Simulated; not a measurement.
**SiGeC: random occupations of a lattice**

The task, for SiGeC: see how the arrangement of the elements on one lattice changes energy, volume and gap.

Method: DFT PBE, scalar-relativistic, plane waves, PAW.

**1. The structure to begin with**

The cell holds 24 atoms (C8Ge8Si8): a = 6.952 Å, b = 6.952 Å, c = 8.514 Å, α = 90.00°, β = 90.00°, γ = 120.00°.

The sites of an ideal diamond lattice, at a guessed lattice constant, take 8 Si, 8 Ge, 8 C (sublattices apart by semicolons), with a shake of 0.02 Å. Warren-Cowley parameters of the first shell (negative: unlike neighbours preferred): C-Ge +0.25, C-Si -0.69, Ge-Si -0.31. In a cell this small the draw can fall short of the order aimed at.

Its coordinates follow in the input file.

**2. Relaxing on a coarse mesh**

A cheap relaxation: coarse mesh, no symmetry, loose thresholds.

The input, input.yaml:

```yaml
crystal:
  lattice:
    - [-4.91563718, -4.91563718, 0.0]
    - [0.0, 4.91563718, 4.91563718]
    - [-4.91563718, 4.91563718, -4.91563718]
  atoms:
    - { symbol: C, position: [0.5058950766, 0.0005910922, 0.9998662071] }
    - { symbol: C, position: [0.831537114, 0.1680047299, 0.6652535922] }
    - { symbol: C, position: [0.172071634, 0.3355353298, 0.3292717852] }
    - { symbol: C, position: [0.5024096773, 0.4976578179, 0.0010120959] }
    - { symbol: C, position: [0.8329847434, 0.6709929896, 0.6658612768] }
    - { symbol: C, position: [0.3336457059, 0.6675207386, 0.6683290317] }
    - { symbol: C, position: [0.6621986754, 0.3300685618, 0.5837181579] }
    - { symbol: C, position: [0.0048358326, 0.5056881115, 0.2491453038] }
    - { symbol: Si, position: [0.3295204799, 0.1665519374, 0.9160936809] }
    - { symbol: Si, position: [0.8312744277, 0.1611999931, 0.9171025928] }
    - { symbol: Si, position: [0.167137413, 0.3340568119, 0.5829398193] }
    - { symbol: Si, position: [0.4976598975, 0.4970418345, 0.2499087458] }
    - { symbol: Si, position: [0.331578489, 0.6705589041, 0.9194559591] }
    - { symbol: Si, position: [0.8327727834, 0.6636586871, 0.9156664617] }
    - { symbol: Si, position: [0.6667084293, 0.8369062458, 0.5817517503] }
    - { symbol: Si, position: [0.4993487392, 0.0018206851, 0.2481047718] }
    - { symbol: Ge, position: [0.0022611394, 0.0024563727, 0.0013774769] }
    - { symbol: Ge, position: [0.3367001399, 0.1685884278, 0.6731784953] }
    - { symbol: Ge, position: [0.6598721135, 0.3338489228, 0.3350812241] }
    - { symbol: Ge, position: [0.005174313, 0.4993349288, 0.9985005541] }
    - { symbol: Ge, position: [0.6668942582, 0.8332973658, 0.3335775265] }
    - { symbol: Ge, position: [0.1670104205, 0.8372550224, 0.330358067] }
    - { symbol: Ge, position: [0.1728478331, 0.8380835789, 0.5837795011] }
    - { symbol: Ge, position: [0.9946254739, 0.9994954901, 0.2533853401] }
  symmetry: { detect: false }
basis:
  ecutwfc: 420
kpoints:
  mp_grid: { grid: [2, 2, 2], shift: [0.5, 0.5, 0.5] }
hamiltonian:
  xc: pbe
scf:
  occupations: { method: gaussian, width: 0.1 }
  lower_state_search: "off"
output:
  forces: true
  stress: true
  eigenvalues: true
relax:
  adjacent_minimum: "off"
  f_tol: 0.04
  max_steps: 50
  cell: { stress_tol: 0.3 }
```

Launch:

```sh
$ dft run input.yaml --threads 4 --pin off --max-ram 9216MiB --backend cpu --events-out ev --progress --plain --runs-dir out
```

Standard output (excerpt; [...] marks lines left out):

```text
Warning: RAYON_NUM_THREADS=4 ignored (pool sized by the plan → 4); use --threads N
[...]
Pseudopotentials: kind: paw
Pseudopotential: C, paw, valence charge 4, recommended cutoff 420 eV (normal), C.paw
Pseudopotential: Si, paw, valence charge 4, recommended cutoff 420 eV (normal), Si.paw
Pseudopotential: Ge, paw, valence charge 14, recommended cutoff 420 eV (normal), Ge.paw
Functional definition: PBE
[...]
Crystal: 24 atoms, lattice volume = 356.337 Å³
Basis set: ecut = 420 eV, 6983 PW (Γ), exchange–correlation on 96×96×120 points (8 copies of the dense FFT grid, shifted against one another)
Bands: 112, of which v1, the nominal top of the filled ones, is band 88 counted from 1 (87 counted from 0)
Symmetry: 1 space group operations
[...]
relax step   9: F+E_penalty+E_count = -41442.48791803 eV  Δ(F+E_penalty+E_count) = -3.363e-3 eV  max|allowed force component| = 4.801e-2 eV/Å  Δτ_max = 0.0188 Å  P = +0.031 GPa  Ω = 349.317 Å³  energy of the carried Pulay correction = +5.861e-3 eV  (6 SCF iters, dr2 threshold 3.54e-7 eV, accepted)
relax step  10: F+E_penalty+E_count = -41442.48960126 eV  Δ(F+E_penalty+E_count) = -1.683e-3 eV  max|allowed force component| = 3.495e-2 eV/Å  Δτ_max = 0.0128 Å  P = -0.027 GPa  Ω = 349.440 Å³  energy of the carried Pulay correction = +5.757e-3 eV  (6 SCF iters, dr2 threshold 1.44e-7 eV, accepted)
[...]
relax step  11: F+E_penalty+E_count = -41442.48579800 eV  Δ(F+E_penalty+E_count) = +3.803e-3 eV  max|allowed force component| = 3.515e-2 eV/Å  Δτ_max = 0.0000 Å  P = -0.035 GPa  Ω = 349.440 Å³  stress off target by 1.17e-1 GPa  SCF on the basis re-selected at this cell (its energy is not [...]
```

**3. The log goes on: elements placed on the diamond lattice with unlike neighbours**

Output, continued:

```text
basis re-selected at this cell: Δ(F+E_penalty+E_count) = +3.803e-3 eV, ΔP = -0.008 GPa vs the last step (what re-selecting the basis moved, of the pressure what is left beyond the Pulay correction that the steps carried, after the strain that the cell walked since its last selection, with what the two solves' SCF thresholds leave and, on support functions, any second-order correction that the steps lacked; it is no measure of the basis error at this ecutwfc). This SCF's stress stands 1.17e-1 GPa from its target on what of the cell is left free (relax.cell.stress_tol is 3.00e-1 GPa) and its largest allowed force component is 3.51e-2 eV/Å (relax.f_tol is 4.00e-2 eV/Å): within both
SCF converged after 6 iterations
Free energy (F): -41442.485798 eV
Harris-Foulkes:  -41442.485798 eV  (|F-HF|=2.91e-11)
Internal energy: -41442.466448 eV  (E = F + TS)
E sigma→0 (E₀):  -41442.476123 eV
Entropy (-TS):   -0.019350 eV (-0.806 meV/atom)
Fermi energy:    9.454764 eV
--- Per-component energies (eV) ---
  E_band       = -888.630152
  E_kinetic    = 1927.391803
  E_local      = -21991.955107  (includes V_loc(G=0)·N_el)
  E_nonlocal   = 3768.264878
  E_hartree    = 9678.563940
  E_xc         = -1433.106214
  E_vxc        = -1371.645249  (∫ρ·V_xc dr)
  E_paw        = -21054.088852  (= ΣΔE_a)
  E_vpaw       = -2577.817502  (= ΣTr[D̂ρ^β])
  E_aug_tail   = 0.002726  (compensation charges beyond the density's cutoff)
  E_ewald      = -12337.539621
  E_smearing   = -0.019350  (= −TS)
  E_closure    = -0.000000  (closes the sum)
  Σ components = -41442.485798   (vs F -41442.485798, Δ=0.00e0)
--- Forces (eV/Å), atoms counted from 1 ---
  atom   1  C     -0.00816982     0.00527639     0.00013356
  atom   2  C     -0.01564839     0.00021560    -0.00719575
  atom   3  C      0.00661237     0.00637028     0.01003772
  atom   4  C     -0.00374888     0.00117120     0.00762815
  atom   5  C     -0.02089118     0.02238359     0.01571303
  atom   6  C      0.00865981     0.00982955    -0.00616081
  atom   7  C      0.00059933    -0.01679563    -0.01669819
  atom   8  C     -0.00558465    -0.03514797    -0.00601076
  atom   9  Si     0.00163032     0.00362102     0.00934236
  atom  10  Si     0.03066640    -0.01095816     0.00948951
  atom  11  Si    -0.00919680    -0.00458003    -0.00579153
  atom  12  Si    -0.00984346    -0.01250296     0.00808371
  atom  13  Si     0.00640545    -0.00632384     0.00802546
  atom  14  Si    -0.00699026    -0.00485875     0.00147281
  atom  15  Si    -0.00577492     0.00492838    -0.00181307
  atom  16  Si     0.00318634    -0.00474763     0.00270362
  atom  17  Ge    -0.02483762     0.01015273    -0.01228883
  atom  18  Ge     0.00762808     0.00098835     0.00064242
  atom  19  Ge     0.00444968     0.01533675    -0.00163164
  atom  20  Ge     0.01635292    -0.00135138    -0.00509224
  atom  21  Ge     0.01192820     0.01778980    -0.01883522
  atom  22  Ge     0.01047899     0.00511567    -0.01348617
  atom  23  Ge     0.00589463    -0.00094224     0.00108186
  atom  24  Ge    -0.00380726    -0.00497195     0.02064951
  max |Σ_I F_I| component: 1.24e-6 eV/Å
--- Stress (GPa, compression-positive) ---
       -0.055899       0.052164      -0.032292
        0.052164      -0.046083       0.022018
       -0.032292       0.022018      -0.003007
  P = ⅓ Tr σ = -0.0350 GPa (-0.350 kbar)
--- Band table (eV) ---
  k-point 0: bands = ["-15.3701", "-15.3373", "-15.3202", "-15.3108", "-15.2879", "-15.1090", "-15.0891", "-15.0856", "-15.0754", "-15.0663", "-15.0437", "-15.0405", "-15.0259", "-15.0110", "-15.0047", "-14.9085", "-14.8960", "-14.8894", "-14.8817", "-14.8657", "-14.8584", "-14.8496", "-14.8451", "-14.8343", "-14.8191", "-14.5919", "-14.5852", "-14.5758", "-14.5740", "-14.5669", "-14.5572", "-14.5531", "-14.5410", "-14.5237", "-14.5129", "-14.4695", "-14.4493", "-14.4379", "-14.4287", "-14.4168", "-5.9407", "-5.2117", "-4.4892", "-3.7230", "-3.3915", "-2.8014", "-2.1533", "-1.8716", "-1.5770", "-0.9724", "-0.5600", "-0.0497", "0.6662", "0.8499", "1.2095", "1.4856", "1.7305", "1.8901", "2.4488", "2.7971", "3.2512", "3.4347", "3.6934", "3.9435", "4.0906", "4.2859", "4.4674", "4.6979", "4.8957", "4.9983", "5.0553", "5.2199", "5.5104", "5.7102", "5.8603", "6.1210", "6.3584", "6.5246", "6.5952", "6.8634", "7.2320", "7.3579", "7.7435", "7.8948", "8.3661", "8.5731", "8.8922", "9.1286", "10.2259", "10.8008", "11.1092", "11.4919", "11.6212", "11.7627", "11.9904", "12.1663", "12.3758", "12.5472", "12.6756", "12.8999", "13.1345", "13.2678", "13.5167", "13.6398", "13.7806", "13.9635", "14.1743", "14.3126", "14.4199", "14.5392", "14.6541", "14.8596"]
  k-point 1: bands = ["-15.3701", "-15.3373", "-15.3202", "-15.3108", "-15.2879", "-15.1090", "-15.0891", "-15.0856", "-15.0754", "-15.0663", "-15.0437", "-15.0405", "-15.0259", "-15.0109", "-15.0047", "-14.9085", "-14.8959", "-14.8894", "-14.8817", "-14.8657", "-14.8584", "-14.8496", "-14.8451", "-14.8343", "-14.8191", "-14.5919", "-14.5852", "-14.5758", "-14.5740", "-14.5669", "-14.5572", "-14.5531", "-14.5410", "-14.5237", "-14.5129", "-14.4695", "-14.4493", "-14.4379", "-14.4287", "-14.4168", "-5.9274", "-5.2757", "-4.3583", "-3.7941", "-3.4037", "-2.8328", "-2.2243", "-1.7341", "-1.4831", "-1.1736", "-0.4648", "-0.0819", "0.5900", "0.8713", "1.2890", "1.5247", "1.6963", "2.0972", "2.4900", "2.6320", "3.0484", "3.4977", "3.6764", "3.9572", "4.0486", "4.2615", "4.4253", "4.6528", "4.7735", "5.0049", "5.0784", "5.4057", "5.5531", "5.7062", "5.9083", "6.1581", "6.2557", "6.4987", "6.7607", "6.9708", "7.0597", "7.4067", "7.9280", "7.9716", "8.3465", "8.5008", "8.8021", "9.1015", "10.1630", "10.9532", "11.0355", "11.3330", "11.4878", "11.7199", "11.8866", "12.2209", "12.4283", "12.5110", "12.7065", "12.8175", "13.1016", "13.2627", "13.4310", "13.6521", "13.8646", "14.0010", "14.2180", "14.4946", "14.5534", "14.6298", "14.7574", "14.8423"]
  k-point 2: bands = ["-15.3702", "-15.3373", "-15.3201", "-15.3107", "-15.2879", "-15.1092", "-15.0893", "-15.0856", "-15.0760", "-15.0663", "-15.0435", "-15.0407", "-15.0257", "-15.0110", "-15.0047", "-14.9083", "-14.8963", "-14.8891", "-14.8811", "-14.8660", "-14.8581", "-14.8498", "-14.8449", "-14.8343", "-14.8191", "-14.5920", "-14.5853", "-14.5758", "-14.5740", "-14.5670", "-14.5573", "-14.5531", "-14.5410", "-14.5237", "-14.5129", "-14.4696", "-14.4493", "-14.4380", "-14.4288", "-14.4168", "-6.0197", "-5.2492", "-4.4514", "-3.7060", "-3.2040", "-2.7928", "-2.1438", "-1.5607", "-1.1858", "-0.9208", "-0.8400", "-0.1589", "0.5156", "0.9104", "0.9888", "1.1932", "1.6083", "1.8464", "2.0255", "2.2211", "2.3211", "3.0810", "3.6317", "4.0164", "4.1692", "4.3476", "4.6322", "4.8054", "5.0222", "5.1506", "5.2605", "5.5272", "5.8726", "6.0081", "6.3686", "6.5843", "6.8278", "6.9806", "7.1472", "7.4433", "7.6528", "7.7136", "7.9507", "8.1389", "8.4688", "8.7242", "9.0912", "9.3919", "9.6395", "10.2261", "10.5376", "10.7774", "10.9808", "11.1966", "11.5683", "11.8469", "11.9533", "12.2189", "12.4890", "12.6775", "12.8203", "13.0711", "13.2160", "13.2720", "13.4995", "13.7602", "13.8398", "13.9713", "13.9857", "14.2560", "14.4299", "14.6028"]
  k-point 3: bands = ["-15.3702", "-15.3373", "-15.3201", "-15.3107", "-15.2879", "-15.1092", "-15.0893", "-15.0856", "-15.0760", "-15.0663", "-15.0435", "-15.0407", "-15.0257", "-15.0110", "-15.0047", "-14.9083", "-14.8963", "-14.8891", "-14.8811", "-14.8660", "-14.8581", "-14.8498", "-14.8449", "-14.8343", "-14.8191", "-14.5920", "-14.5853", "-14.5758", "-14.5740", "-14.5670", "-14.5573", "-14.5531", "-14.5410", "-14.5237", "-14.5129", "-14.4696", "-14.4493", "-14.4380", "-14.4288", "-14.4168", "-6.0035", "-5.3196", "-4.3168", "-3.7747", "-3.2025", "-2.7792", "-2.2669", "-1.5906", "-1.2977", "-0.7805", "-0.3291", "-0.2579", "0.3775", "0.6244", "0.9586", "1.0574", "1.5145", "1.7556", "2.1661", "2.2979", "2.7883", "3.1375", "3.5568", "3.8082", "4.1489", "4.4267", "4.5554", "4.8158", "4.9291", "5.0673", "5.3248", "5.7238", "6.0394", "6.1241", "6.1718", "6.4740", "6.6925", "6.8695", "7.1888", "7.3592", "7.7291", "7.8536", "7.9430", "8.2398", "8.5479", "8.7851", "9.1178", "9.1989", "9.5188", "10.2545", "10.5006", "10.6654", "10.9799", "11.4684", "11.5585", "11.7796", "11.9606", "12.2612", "12.4924", "12.5547", "12.7353", "12.9200", "13.0651", "13.2701", "13.6098", "13.7827", "13.8558", "14.0231", "14.2338", "14.3859", "14.4878", "14.6566"]
--- Relaxed structure (10 steps of the walk, 10 accepted, 1 SCFs on fresh bases) ---
  F+E_penalty+E_count = -41442.48579800 eV   max|allowed force component| = 3.515e-2 eV/Å   (the final SCF, on the basis selected at the relaxed cell)
  cell:  # Å, volume = 349.4403 Å³
    - [-4.899591186278545, -4.810121773598897, 0.006587555135681593]
    - [-0.05069849423633298, 4.854232712699548, 5.010604254803525]
    - [-4.826345494616072, 4.743463637072106, -4.84913668493975]
  atoms:
    - { symbol: C, position: [0.5126093351115348, 0.0015190909387369222, 0.9755160752902576] }
    - { symbol: C, position: [0.8405506730985359, 0.2501377776533836, 0.6557873656283135] }
    - { symbol: C, position: [0.15760732555256127, 0.3821172620452321, 0.3351627815210497] }
    - { symbol: C, position: [0.4862266506485327, 0.48950268817790843, 0.005861359488686824] }
    - { symbol: C, position: [0.79554889673976, 0.5995540216571831, 0.6746240545860591] }
    - { symbol: C, position: [0.3336237272209756, 0.6424386870161889, 0.6888461039387261] }
    - { symbol: C, position: [0.7125102937141566, 0.3656172147939497, 0.5908124585588568] }
    - { symbol: C, position: [0.0196520731037238, 0.4826360505195182, 0.2626785248559162] }
    - { symbol: Si, position: [0.3710202112981306, 0.18445474132930867, 0.9236206340388976] }
    - { symbol: Si, position: [0.8007374808072154, 0.16479200487466122, 0.8734219185444625] }
    - { symbol: Si, position: [0.146269781321787, 0.3656854670260617, 0.5750688915174896] }
    - { symbol: Si, position: [0.46259212021082313, 0.490644152747744, 0.2373642395098477] }
    - { symbol: Si, position: [0.36081751065382317, 0.6723732830492993, 0.9159194664156813] }
    - { symbol: Si, position: [0.7806450439613996, 0.6165022490819572, 0.912066438123881] }
    - { symbol: Si, position: [0.6412709443896252, 0.7817870102828413, 0.6224411217826817] }
    - { symbol: Si, position: [0.5172359251125711, 0.014203396311067956, 0.20787841387204786] }
    - { symbol: Ge, position: [-0.012450589614044261, -0.008306388462385855, -0.03191461613535193] }
    - { symbol: Ge, position: [0.3701047939256246, 0.19553616968657406, 0.646111328693996] }
    - { symbol: Ge, position: [0.7014318315521805, 0.35891029358081905, 0.34596859752737463] }
    - { symbol: Ge, position: [0.002387931516405567, 0.48720642383727536, 1.0264819759174728] }
    - { symbol: Ge, position: [0.6590578181572255, 0.8364244656697348, 0.3491085638273801] }
    - { symbol: Ge, position: [0.1712235098755699, 0.8054462223557131, 0.3295730474363874] }
    - { symbol: Ge, position: [0.1518998380432502, 0.7919719966708957, 0.6204190211278446] }
    - { symbol: Ge, position: [1.024391683298631, 1.0490602987563333, 0.25990165133204285] }
```

It took 37 s on 4 threads of Intel Xeon 6975P-C (Granite Rapids), shared host; peak memory 1.1 GiB.

Step by step:

```
step  energy from step 1 (eV/cell)  largest force component (eV/Å)  pressure (GPa)  volume (Å³)
   1                        0.0000                          8.0396            9.03       356.34
   2                       -9.2986                          2.6138           -0.96       360.69
   3                      -12.0042                          1.2735           -1.73       353.30
   4                      -12.6152                          0.9442           -1.58       352.23
   5                      -12.9514                          1.4318            1.79       344.41
   6                      -13.1458                          0.3748           -0.22       350.72
   7                      -13.1824                          0.1509            0.08       348.52
   8                      -13.1927                          0.0753            0.03       349.15
   9                      -13.1961                          0.0480            0.03       349.32
  10                      -13.1977                          0.0349           -0.03       349.44
  11                      -13.1939                          0.0351           -0.03       349.44
```

Step 1 is the start. Step 11 repeats the geometry before on a plane-wave basis chosen anew for that cell, so the energy can jump there without any move; the table keeps such jumps.

| input's cell | before | after | change |
| --- | --- | --- | --- |
| a (Å) | 6.952 | 6.866 | -1.2 % |
| b (Å) | 6.952 | 6.977 | +0.4 % |
| c (Å) | 8.514 | 8.325 | -2.2 % |
| α (°) | 90.00 | 91.01 | +1.01° |
| β (°) | 90.00 | 89.20 | -0.80° |
| γ (°) | 120.00 | 118.79 | -1.21° |
| volume (Å³/atom) | 14.85 | 14.56 | -1.9 % |

Largest move: C2, 0.55 Å, apart from the change of the cell.

[end of part 1 of 2]
